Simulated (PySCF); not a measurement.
# At(CH3)F2: forces at shaken geometries

Aim: move all atoms of relaxed At(CH3)F2 at random and read energies and forces. The species was built from a template and needn't be a known compound.

The runs use PySCF 2.14.0; PBE, At def2-SVP with ECP60, C def2-SVP, H def2-SVP, F def2-SVP; scalar-relativistic core potentials, no spin–orbit coupling.

2 further runs of the same task are left out: 1 for a known fault of the program, 1 that didn't finish.

## Step 1: The starting structure

7 atoms, charge 0, spin multiplicity 1.

Bond lengths: At1–C2 2.255 Å, At1–F6 2.131 Å, At1–F7 2.131 Å, C2–H3 1.103 Å, C2–H4 1.103 Å, C2–H5 1.103 Å. Angles: C2–At1–F6 85.9°, C2–At1–F7 85.9°, F6–At1–F7 171.8°, At1–C2–H3 107.5°, At1–C2–H4 103.7°, At1–C2–H5 103.7°, H3–C2–H4 112.9°, H3–C2–H5 112.9°, H4–C2–H5 115.0°.

As a file:

```xyz
7
charge 0, multiplicity 1
At   -0.3635    0.0000   -0.3146
C     1.8668    0.0000   -0.6479
H     2.0401    0.0000   -1.7368
H     2.2039    0.9302   -0.1599
H     2.2039   -0.9302   -0.1599
F    -0.2129    2.1256   -0.3318
F    -0.2129   -2.1256   -0.3318
```

Formal oxidation states: At +3. An earlier session relaxed this geometry at PBE, At def2-SVP with ECP60, C def2-SVP, H def2-SVP, F def2-SVP (singlet, point group Cs).

Its energy there is -501.598897 Eh.

## Step 2: Atoms moved at random, σ = 0.1 Å

Input file run.py (the lines that set the calculation):

```python
mol = gto.M(atom='''
At    -0.34440    -0.18071    -0.24007
C      1.85374     0.07443    -0.66791
H      2.06361     0.07393    -1.78832
H      2.25637     0.91872    -0.12174
H      2.37196    -0.92312    -0.20157
F     -0.30593     2.22072    -0.32912
F     -0.37001    -2.18396    -0.33406''',
    basis={'At': 'def2-SVP', 'C': 'def2-SVP', 'H': 'def2-SVP', 'F': 'def2-SVP'},
    ecp={'At': 'def2-SVP'},
    charge=0, spin=0)
mf = dft.RKS(mol, xc='PBE')
mf.grids.atom_grid = (50, 194)
mf = mf.density_fit()  # fitting sets: At def2-universal-JKFIT, C def2-universal-JKFIT, H def2-universal-JKFIT, F def2-universal-JKFIT
mf.conv_tol = 1e-08; mf.max_cycle = 55
mf.kernel(dm0)  # dm0: the density of the relaxed state
```

The run is started by

```bash
$ OMP_NUM_THREADS=2 python run.py
```

Standard output:

```text
init E= -501.513550665552
  HOMO = -0.251613101835815  LUMO = -0.139113168211265  gap/eV = 3.06128
cycle= 1 E= -501.531079599647  delta_E= -0.0175  |g|= 0.368  |ddm|= 0.725
  HOMO = -0.103153138643512  LUMO = -0.0924279962835845  gap/eV = 0.29185
cycle= 2 E= -500.546012862571  delta_E= 0.985  |g|= 2.09  |ddm|= 2.53
  HOMO = -0.214567633252688  LUMO = -0.105315097679981  gap/eV = 2.97291
cycle= 3 E= -501.526367477682  delta_E= -0.98  |g|= 0.415  |ddm|= 2.28
  HOMO = -0.196754652859546  LUMO = -0.10976819488496  gap/eV = 2.36702
cycle= 4 E= -501.563187904916  delta_E= -0.0368  |g|= 0.149  |ddm|= 0.463
  HOMO = -0.207229416851785  LUMO = -0.109251008578645  gap/eV = 2.66613
cycle= 5 E= -501.567917415914  delta_E= -0.00473  |g|= 0.0257  |ddm|= 0.13
  HOMO = -0.208124658600215  LUMO = -0.109134910825255  gap/eV = 2.69365
cycle= 6 E= -501.568048976959  delta_E= -0.000132  |g|= 0.0135  |ddm|= 0.033
  HOMO = -0.208966196926877  LUMO = -0.108518290324279  gap/eV = 2.73333
cycle= 7 E= -501.568096822892  delta_E= -4.78e-05  |g|= 0.00375  |ddm|= 0.0185
  HOMO = -0.209096650235888  LUMO = -0.108826324188399  gap/eV = 2.72849
cycle= 8 E= -501.568100206152  delta_E= -3.38e-06  |g|= 0.000731  |ddm|= 0.00399
  HOMO = -0.20899627975191  LUMO = -0.108821785490522  gap/eV = 2.72589
cycle= 9 E= -501.568100364574  delta_E= -1.58e-07  |g|= 7.61e-05  |ddm|= 0.00109
  HOMO = -0.20900225497205  LUMO = -0.10883062473489  gap/eV = 2.72581
cycle= 10 E= -501.568100366243  delta_E= -1.67e-09  |g|= 2.72e-05  |ddm|= 0.000135
  HOMO = -0.209011111560548  LUMO = -0.108826547631726  gap/eV = 2.72616
Extra cycle  E= -501.568100363627  delta_E= 2.62e-09  |g|= 0.00011  |ddm|= 0.000151
converged SCF energy = -501.568100363627
```

Run time: 3.1 s. Hardware: 2 threads of Arm Neoverse V1, shared host.

It gives: E = -501.568100 Eh (+0.838 eV from the relaxed state), HOMO -5.69 eV, LUMO -2.96 eV, Mulliken charge on At1 +0.84 e, largest force component 5.139 eV/Å. 

```
atom      Fx      Fy  Fz (eV/Å)
 At1  -0.060   5.139     -0.195
  C2   1.656  -3.476     -0.258
  H3  -0.418   0.241      1.054
  H4  -0.234   0.866      0.251
  H5  -1.191   1.969     -1.026
  F6   0.018  -2.250      0.180
  F7   0.230  -2.488     -0.006
```

## Step 3: Atoms moved at random, σ = 0.1 Å

Input file run.py (the lines that set the calculation):

```python
mol = gto.M(atom='''
At    -0.49090     0.10722    -0.20126
C      1.89553     0.07181    -0.68693
H      2.01817    -0.02433    -1.84785
H      2.21190     0.79245    -0.12410
H      2.28246    -0.84815    -0.19263
F     -0.23321     2.01403    -0.34237
F     -0.15860    -2.11303    -0.28764''',
    basis={'At': 'def2-SVP', 'C': 'def2-SVP', 'H': 'def2-SVP', 'F': 'def2-SVP'},
    ecp={'At': 'def2-SVP'},
    charge=0, spin=0)
mf = dft.RKS(mol, xc='PBE')
mf.grids.atom_grid = (50, 194)
mf = mf.density_fit()  # fitting sets: At def2-universal-JKFIT, C def2-universal-JKFIT, H def2-universal-JKFIT, F def2-universal-JKFIT
mf.conv_tol = 1e-08; mf.max_cycle = 55
mf.kernel(dm0)  # dm0: the density of the relaxed state
```

The run is started by

```bash
$ OMP_NUM_THREADS=2 python run.py
```

Standard output:

```text
init E= -501.579513836288
  HOMO = -0.228172347756601  LUMO = -0.135316679241267  gap/eV = 2.52673
cycle= 1 E= -501.531988217059  delta_E= 0.0475  |g|= 0.251  |ddm|= 0.649
  HOMO = -0.145417506768376  LUMO = -0.11368903277754  gap/eV = 0.86338
cycle= 2 E= -501.29830732168  delta_E= 0.234  |g|= 1.07  |ddm|= 1.34
  HOMO = -0.211779718825095  LUMO = -0.112403613134504  gap/eV = 2.70416
cycle= 3 E= -501.543059897453  delta_E= -0.245  |g|= 0.165  |ddm|= 1.06
  HOMO = -0.206621931330382  LUMO = -0.121479590899881  gap/eV = 2.31684
cycle= 4 E= -501.54833523864  delta_E= -0.00528  |g|= 0.0738  |ddm|= 0.223
  HOMO = -0.211601404625033  LUMO = -0.120351676039633  gap/eV = 2.48303
cycle= 5 E= -501.549416100989  delta_E= -0.00108  |g|= 0.0191  |ddm|= 0.0892
  HOMO = -0.210944890839737  LUMO = -0.121086964047254  gap/eV = 2.44516
cycle= 6 E= -501.549498123674  delta_E= -8.2e-05  |g|= 0.0105  |ddm|= 0.0344
  HOMO = -0.21094199072124  LUMO = -0.120616296199223  gap/eV = 2.45789
cycle= 7 E= -501.54953049613  delta_E= -3.24e-05  |g|= 0.00142  |ddm|= 0.0114
  HOMO = -0.211071493412526  LUMO = -0.120615908003504  gap/eV = 2.46142
cycle= 8 E= -501.549531022312  delta_E= -5.26e-07  |g|= 0.000134  |ddm|= 0.00181
  HOMO = -0.211063090030846  LUMO = -0.120599593658081  gap/eV = 2.46164
cycle= 9 E= -501.549531026049  delta_E= -3.74e-09  |g|= 6.69e-05  |ddm|= 0.000282
  HOMO = -0.211052587001169  LUMO = -0.120611999741389  gap/eV = 2.46101
Extra cycle  E= -501.549531015  delta_E= 1.1e-08  |g|= 0.000233  |ddm|= 0.000328
converged SCF energy = -501.549531015
```

Wall time 3 s (2 threads of Arm Neoverse V1, shared host).

Read off: E = -501.549531 Eh (+1.343 eV from the relaxed state), HOMO -5.74 eV, LUMO -3.28 eV, Mulliken charge on At1 +0.82 e, largest force component 6.414 eV/Å. 

```
atom      Fx      Fy  Fz (eV/Å)
 At1   1.341  -6.414     -0.251
  C2  -2.649  -6.242     -4.431
  H3  -0.207   0.704      2.008
  H4   2.089   5.860      3.041
  H5  -0.618  -0.226     -0.335
  F6   0.437   5.095     -0.193
  F7  -0.393   1.223      0.162
```

## Step 4: Atoms moved at random, σ = 0.15 Å

Input file run.py (the lines that set the calculation):

```python
mol = gto.M(atom='''
At    -0.50229    -0.13192    -0.20547
C      1.85628    -0.05229    -0.71458
H      1.92573    -0.03380    -1.74154
H      2.55860     0.85046    -0.06220
H      2.22830    -0.75976    -0.29314
F     -0.18308     2.01590    -0.25182
F     -0.35820    -1.88859    -0.41403''',
    basis={'At': 'def2-SVP', 'C': 'def2-SVP', 'H': 'def2-SVP', 'F': 'def2-SVP'},
    ecp={'At': 'def2-SVP'},
    charge=0, spin=0)
mf = dft.RKS(mol, xc='PBE')
mf.grids.atom_grid = (50, 194)
mf = mf.density_fit()  # fitting sets: At def2-universal-JKFIT, C def2-universal-JKFIT, H def2-universal-JKFIT, F def2-universal-JKFIT
mf.conv_tol = 1e-08; mf.max_cycle = 55
mf.kernel(dm0)  # dm0: the density of the relaxed state
```

The run is started by

```bash
$ OMP_NUM_THREADS=2 python run.py
```

Standard output:

```text
init E= -501.608493209369
  HOMO = -0.216248340153967  LUMO = -0.127578836914324  gap/eV = 2.41282
cycle= 1 E= -501.421273846603  delta_E= 0.187  |g|= 0.337  |ddm|= 0.997
  HOMO = -0.125632610542973  LUMO = -0.097649755475878  gap/eV = 0.76145
cycle= 2 E= -501.131348534455  delta_E= 0.29  |g|=  1.2  |ddm|= 1.69
  HOMO = -0.207167202664902  LUMO = -0.102657435196956  gap/eV = 2.84386
cycle= 3 E= -501.445218363861  delta_E= -0.314  |g|= 0.186  |ddm|= 1.27
  HOMO = -0.195491226129235  LUMO = -0.114464838509956  gap/eV = 2.20484
cycle= 4 E= -501.4513110976  delta_E= -0.00609  |g|= 0.12  |ddm|= 0.349
  HOMO = -0.201333461090911  LUMO = -0.110627238965758  gap/eV = 2.46824
cycle= 5 E= -501.455030917913  delta_E= -0.00372  |g|= 0.0216  |ddm|= 0.156
  HOMO = -0.201090079807116  LUMO = -0.111864404661265  gap/eV = 2.42795
cycle= 6 E= -501.455143717817  delta_E= -0.000113  |g|= 0.0118  |ddm|= 0.0335
  HOMO = -0.201036781047573  LUMO = -0.111527677865379  gap/eV = 2.43567
cycle= 7 E= -501.455173397112  delta_E= -2.97e-05  |g|= 0.00224  |ddm|= 0.0101
  HOMO = -0.201071812504871  LUMO = -0.111395331351673  gap/eV = 2.44022
cycle= 8 E= -501.455174694287  delta_E= -1.3e-06  |g|= 0.000379  |ddm|= 0.00289
  HOMO = -0.201134498016089  LUMO = -0.111417045169379  gap/eV = 2.44134
cycle= 9 E= -501.455174735683  delta_E= -4.14e-08  |g|= 0.0001  |ddm|= 0.000782
  HOMO = -0.20112282929604  LUMO = -0.11141504826309  gap/eV = 2.44107
cycle= 10 E= -501.455174738963  delta_E= -3.28e-09  |g|= 1.48e-05  |ddm|= 0.000163
  HOMO = -0.201121154074176  LUMO = -0.111417615859498  gap/eV = 2.44096
Extra cycle  E= -501.455174738678  delta_E= 2.85e-10  |g|= 3.92e-05  |ddm|= 5.93e-05
converged SCF energy = -501.455174738678
```

Run time: 3.2 s. Hardware: 2 threads of Arm Neoverse V1, shared host.

Result: E = -501.455175 Eh (+3.911 eV from the relaxed state), HOMO -5.47 eV, LUMO -3.03 eV, Mulliken charge on At1 +0.88 e, largest force component 14.294 eV/Å. 

```
atom      Fx       Fy  Fz (eV/Å)
 At1   0.604   14.294      1.119
  C2  -3.243   11.383      0.045
  H3   0.210    0.336     -2.885
  H4  -2.722   -1.786     -2.212
  H5   4.341  -10.362      5.184
  F6  -0.271   -0.240      0.183
  F7   1.081  -13.625     -1.434
```

## Step 5: The displacements side by side

| σ (Å) | energy rise (eV) | harmonic estimate −½ F·u (eV) | largest force component (eV/Å) |
| --- | --- | --- | --- |
| 0.1 | 0.838 | 0.764 | 5.14 |
| 0.1 | 1.343 | 1.393 | 6.41 |
| 0.15 | 3.911 | 4.529 | 14.29 |

Every displacement raises the energy. For a harmonic well the rise equals −½ F·u; the two differ by at most 16 % here (a move with σ = 0.15 Å), from anharmonicity, the grid and the small forces left at the relaxed point. These are double-zeta-type bases without diffuse functions. Spin–orbit coupling is left out.
